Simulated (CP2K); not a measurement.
# C2H10B2O (SMILES BC[O+]([BH3-])C): MNDO

Aim: the vertical electron affinity of C2H10B2O at MNDO, from 2 runs. 

Program for the calculation: CP2K 2026.2.

5 further runs of the same task are left out: 3 that didn't finish, 2 set aside as unsound or not needed.

## 1. The structure to begin with

C2H10B2O has 15 atoms, charge 0, and is taken as a singlet. As SMILES, `BC[O+]([BH3-])C`. The shape is that of a GFN2-xTB optimisation. This is one conformer, not always the lowest.

Bond lengths: B1–C2 1.564 Å, C2–O3 1.434 Å, O3–B4 1.644 Å, O3–C5 1.411 Å, B1–H6 1.167 Å, B1–H7 1.166 Å, C2–H8 1.101 Å, C2–H9 1.098 Å, B4–H10 1.186 Å, B4–H11 1.189 Å, B4–H12 1.194 Å, C5–H13 1.088 Å, C5–H14 1.096 Å, C5–H15 1.093 Å. Some angles: B1–C2–O3 116.9°, C2–O3–B4 111.6°, C2–O3–C5 112.0°, B4–O3–C5 111.6°, B1–C2–H8 113.8°, B1–C2–H9 107.0°, O3–C2–H8 109.1°, O3–C2–H9 104.6°, C2–B1–H6 121.7°, C2–B1–H7 117.7°.

## 2. Energy and forces at MNDO

job.inp

```
&GLOBAL
    PROJECT_NAME job
    RUN_TYPE ENERGY_FORCE
    PRINT_LEVEL MEDIUM
&END GLOBAL
&FORCE_EVAL
    METHOD QS
    &DFT
        &QS
            METHOD MNDO
            EPS_DEFAULT 1.0E-10
            &SE
                &COULOMB
                    CUTOFF [angstrom] 50
                    RC_RANGE [angstrom] 0
                &END COULOMB
                &EXCHANGE
                    CUTOFF [angstrom] 50
                    RC_RANGE [angstrom] 0
                &END EXCHANGE
            &END SE
        &END QS
        &POISSON
            PERIODIC NONE
            POISSON_SOLVER ANALYTIC
        &END POISSON
        &SCF
            SCF_GUESS ATOMIC
            EPS_SCF 1.0E-07
            MAX_SCF 80
            &DIAGONALIZATION
                ALGORITHM STANDARD
            &END DIAGONALIZATION
            &MIXING
                METHOD DIRECT_P_MIXING
                ALPHA 0.4
            &END MIXING
        &END SCF
        &PRINT
            &MOMENTS
                PERIODIC F
                REFERENCE COM
                MAX_MOMENT 1
            &END MOMENTS
            &MO ON
                ENERGIES T
                OCCUPATION_NUMBERS T
                NDIGITS 6
                &EACH
                    QS_SCF 0
                &END EACH
                ADD_LAST NUMERIC
            &END MO
            &HIRSHFELD OFF
            &END HIRSHFELD
        &END PRINT
    &END DFT
    &SUBSYS
        &CELL
            ABC 20 20.2 20
            PERIODIC NONE
        &END CELL
        &COORD
            B      8.483480    11.631735    10.972925
            C      9.430380    10.387495    10.969935
            O      9.876190     9.914665     9.691335
            B     11.195410     8.944275     9.831005
            C      8.840770     9.282665     8.969875
            H      8.219750    12.203295     9.990225
            H      8.075300    11.998805    12.001715
            H      9.047730     9.536365    11.554815
            H     10.350710    10.682105    11.491655
            H     11.490670     8.681105     8.712735
            H     11.998750     9.625805    10.382265
            H     10.853810     7.996705    10.472775
            H      9.246170     9.008615     7.998285
            H      8.498130     8.375525     9.480125
            H      8.001250     9.971115     8.844655
        &END COORD
    &END SUBSYS
    &PRINT
        &FORCES ON
        &END FORCES
    &END PRINT
&END FORCE_EVAL
```

Launch:

```
$ OMP_NUM_THREADS=1 cp2k.psmp job.inp > job.out
```

Standard output:

```text
CP2K| version string:                                       CP2K version 2026.2
[...]
 GLOBAL| Method name                                                        CP2K
[...]
 GLOBAL| Run type                                                   ENERGY_FORCE
[...]
                             - Atoms:                                         15
[...]
                             - Spherical basis functions:                     30
[...]
 Number of electrons:                                                         30
[...]
     1 P_Mix/Diag. 0.40E+00    0.0     0.73817657       -22.2378865207 -2.22E+01
[...]
    17 DIIS/Diag.  0.61E-07    0.0     0.00000006       -31.5696673764 -3.20E-13
  *** SCF run converged in    17 steps ***
  Core-core repulsion energy [eV]:                           2371.41297921229079
  Core Hamiltonian energy [eV]:                             -1297.46672017068499
  Two-electron integral energy [eV]:                        -3866.00119249044610
  Electronic energy [eV]:                                   -3230.46731641590804
  Total energy [eV]:                                         -859.05433720361725
  Atomic reference energy [eV]:                               858.33066361128124
  Heat of formation [kcal/mol]:                               -16.68831081295742
[...]
 SE_DIPOLE| Moment [Debye]          4.70548095      -1.83881841      -0.69774034
 SE_DIPOLE| Derivative [a.u.]       0.00000000       0.00000000       0.00000000
 ENERGY| Total FORCE_EVAL ( QS ) energy [hartree]            -31.569667376421847
 FORCES| Atomic forces [hartree/bohr]
 FORCES|   Atom     x               y               z               |f|
 FORCES|      1  4.10241048E-04  1.81646941E-03  1.54091174E-03   2.41707836E-03
 FORCES|      2 -6.68139520E-04  1.38434450E-02 -2.31993972E-03   1.40523842E-02
 FORCES|      3  2.87387998E-02 -1.83885706E-02  1.22843910E-02   3.62624380E-02
 FORCES|      4 -1.10665150E-03  9.00484860E-03 -3.08559631E-03   9.58294738E-03
 FORCES|      5 -2.77115799E-03 -4.69024971E-03 -1.07112269E-02   1.20169938E-02
 FORCES|      6 -4.76053131E-04 -3.79139373E-04  6.25678296E-03   6.28631103E-03
 FORCES|      7  1.19592135E-03 -1.03098385E-03 -4.81863698E-03   5.07074136E-03
 FORCES|      8 -1.32706870E-02 -8.66704820E-03  1.10086717E-02   1.92981789E-02
 FORCES|      9  1.46344646E-02  1.46546737E-02  1.54109371E-02   2.58151893E-02
 FORCES|     10 -1.64064878E-03  1.78052050E-03  5.44398689E-03   5.95810162E-03
 FORCES|     11 -4.24603339E-03 -4.08895452E-03 -3.85317449E-03   7.04239322E-03
 FORCES|     12  1.20805523E-03  7.16719134E-03 -4.53760058E-03   8.56842157E-03
 FORCES|     13  3.00523294E-03 -5.28045443E-03 -2.27579523E-02   2.35550211E-02
[...]
```

Run time: 1.3 s. Hardware: 1 thread of Intel Xeon Platinum 8375C at 2.90GHz (Ice Lake), shared host; peak memory 0.19 GiB.

## 3. The doublet anion at the same level

gas.inp

```
&GLOBAL
    PROJECT_NAME gas
    RUN_TYPE ENERGY_FORCE
    PRINT_LEVEL MEDIUM
&END GLOBAL
&FORCE_EVAL
    METHOD Quickstep
    &DFT
        CHARGE -1
        MULTIPLICITY 2
        LSD T
        &QS
            METHOD MNDO
            EPS_DEFAULT 1.0E-10
            &SE
                &COULOMB
                    CUTOFF [angstrom] 50
                    RC_RANGE [angstrom] 0
                &END COULOMB
                &EXCHANGE
                    CUTOFF [angstrom] 50
                    RC_RANGE [angstrom] 0
                &END EXCHANGE
            &END SE
        &END QS
        &POISSON
            PERIODIC NONE
            POISSON_SOLVER ANALYTIC
        &END POISSON
        &SCF
            SCF_GUESS ATOMIC
            EPS_SCF 1.0E-07
            MAX_SCF 50
            &OT
                MINIMIZER DIIS
                PRECONDITIONER FULL_ALL
            &END OT
            &OUTER_SCF
                EPS_SCF 1.0E-07
                MAX_SCF 10
            &END OUTER_SCF
        &END SCF
        &PRINT
            &MOMENTS
                PERIODIC F
                REFERENCE COM
                MAX_MOMENT 1
            &END MOMENTS
            &MO_CUBES
                NLUMO 1
                NHOMO -1
                WRITE_CUBE F
            &END MO_CUBES
            &HIRSHFELD OFF
            &END HIRSHFELD
        &END PRINT
    &END DFT
    &SUBSYS
        &CELL
            ABC 20 20.2 20
            PERIODIC NONE
        &END CELL
        &COORD
            B      8.483480    11.631735    10.972925
            C      9.430380    10.387495    10.969935
            O      9.876190     9.914665     9.691335
            B     11.195410     8.944275     9.831005
            C      8.840770     9.282665     8.969875
            H      8.219750    12.203295     9.990225
            H      8.075300    11.998805    12.001715
            H      9.047730     9.536365    11.554815
            H     10.350710    10.682105    11.491655
            H     11.490670     8.681105     8.712735
            H     11.998750     9.625805    10.382265
            H     10.853810     7.996705    10.472775
            H      9.246170     9.008615     7.998285
            H      8.498130     8.375525     9.480125
            H      8.001250     9.971115     8.844655
        &END COORD
    &END SUBSYS
    &PRINT
        &FORCES ON
        &END FORCES
    &END PRINT
&END FORCE_EVAL
```

Launch:

```
$ OMP_NUM_THREADS=1 cp2k.psmp gas.inp > gas.out
```

Standard output, shortened:

```text
CP2K| version string:                                       CP2K version 2026.2
[...]
 GLOBAL| Method name                                                        CP2K
[...]
 GLOBAL| Run type                                                   ENERGY_FORCE
[...]
                             - Atoms:                                         15
[...]
                             - Spherical basis functions:                     30
[...]
 Number of electrons:                                                         16
[...]
     1 OT DIIS     0.15E+00    0.1     0.16063674       -24.6470261859 -2.46E+01
[...]
    18 OT DIIS     0.15E+00    0.0     0.00000009       -31.5818362441 -1.44E-11
  *** SCF run converged in    18 steps ***
  Core-core repulsion energy [eV]:                           2371.41297921229079
  Core Hamiltonian energy [eV]:                             -1312.05121213513667
  Two-electron integral energy [eV]:                        -3837.49447202037891
  Electronic energy [eV]:                                   -3230.79844814532635
  Total energy [eV]:                                         -859.38546893303544
  Atomic reference energy [eV]:                               858.33066361128124
  Heat of formation [kcal/mol]:                               -24.32439050287066
[...]
 SE_DIPOLE| Moment [Debye]          0.75615073       4.21311153       3.37207592
 SE_DIPOLE| Derivative [a.u.]       0.00000000       0.00000000       0.00000000
 *** WARNING in qs_scf_post_se.F:140 :: Printing of MO cube files not ***
 *** implemented for Semi-Empirical method.                           ***
 ENERGY| Total FORCE_EVAL ( QS ) energy [hartree]            -31.581836244100501
[...]
```

It took 3.9 s on 1 thread of Intel Xeon Platinum 8375C at 2.90GHz (Ice Lake), shared host; peak memory 0.19 GiB.

## 4. Results

At MNDO:

| quantity | value |
| --- | --- |
| singlet C2H10B2O: total energy | -31.56967 Eh |
| singlet C2H10B2O: dipole moment | 5.10 D |
| singlet C2H10B2O: HOMO energy | -11.59 eV |
| singlet C2H10B2O: heat of formation at this unrelaxed shape | -16.7 kcal/mol |
| singlet C2H10B2O: largest force on an atom | 1.865 eV/Å |
| doublet anion: total energy | -31.58184 Eh |
| doublet anion: heat of formation at this unrelaxed shape | -24.3 kcal/mol |
| doublet anion: largest force on an atom | 2.858 eV/Å |
| vertical electron affinity (to the doublet anion) | 0.331 eV |

What this shows: At fixed nuclei the extra electron is bound by 0.33 eV (7.6 kcal/mol). The largest force (singlet C2H10B2O) is 1.86 eV/Å: the shape isn't a stationary point for this species at this level. A minimal valence basis can't be trusted even for the sign of an electron affinity.
